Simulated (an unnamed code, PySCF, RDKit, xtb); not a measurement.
# Solving CH3FGa, step by step

Only the formula CH3FGa is given (odd number of electrons). Aim: find the structure of lowest free energy at 298.15 K, then its properties.

Plan: many cheap relaxations first (GFN2-xTB), then density-functional screening, relaxation at PBE0-D3(BJ)/def2-SVP, vibrations and a final energy. The numbers are computed, not measured.

### 1 Possible bonding patterns

A program enumerates the bonding patterns with one Lewis structure each (two rings at most, one unusual centre or charged pair), with their diastereomers. O–O, O–halogen and N–halogen bonds and N–N–N chains are not drawn. That gives 4 candidates.

```tsv
label	SMILES	spin
c201	[CH2][GaH][F]	doublet
c483	F[CH][GaH2]	doublet
c840	F[CH2][GaH]	doublet
c874	[CH3][Ga][F]	doublet
```

Candidates are built by distance geometry, with a force field where one applies, in up to four conformers (letters a to d). 15 starts with atoms placed at random are added, to find patterns that the rules miss.

Q: Predict the outcome of this search (final energies at CCSD(T)/def2-SVP + MP2/def2-TZVPP - MP2/def2-SVP).

| quantity | value |
| --- | --- |
| lowest structure found | [CH3][Ga][F], doublet, C1 |
| next finalist | [CH2][GaH][F], doublet, 20.6 kcal/mol higher in G |
| share at equilibrium, among the finalists | 100.0 % |
| harmonic wavenumbers, lowest and highest (PBE0-D3(BJ)/def2-SVP) | 12 and 3209 cm⁻¹ |
| rotational constants, same geometry | 0.6019, 0.1885, 0.1476 cm⁻¹ |
| dipole moment (PBE0/def2-TZVPD) | 2.73 D |
| HOMO energy (highest over α and β) (PBE0/def2-TZVPD) | -6.07 eV |
| LUMO energy (lowest over α and β) (PBE0/def2-TZVPD) | -2.87 eV |
| lowest excitation (TD-B3LYP/def2-SVPD) | 3.04 eV (f = 0.042) |
| strongest of the states computed, same level | 5.29 eV (f = 0.092) |
| vertical ionisation energy (to the singlet cation) | 8.33 eV |
| vertical electron affinity | 1.13 eV |
| vertical quartet less doublet | +5.73 eV |

The search ends on `[CH3][Ga][F]`. Among the finalists first place is clear (20.6 kcal/mol); structures outside the list aren't covered. GFN2-xTB, HF/STO-3G, r2SCAN-D4/def2-SVP, PBE0-D3(BJ)/def2-SVP, HF/def2-SVP and MP2/def2-SVP already put its bonding pattern lowest among the structures in one piece. The stability test raises a flag; for an open shell a flag towards a general spinor solution can be the free rotation of the spin. Lowest found is not proven lowest: the search is finite, and each finalist counts with one conformer. Patterns outside the rules of the enumeration were met only by chance.

One program was a development build of the unnamed code.
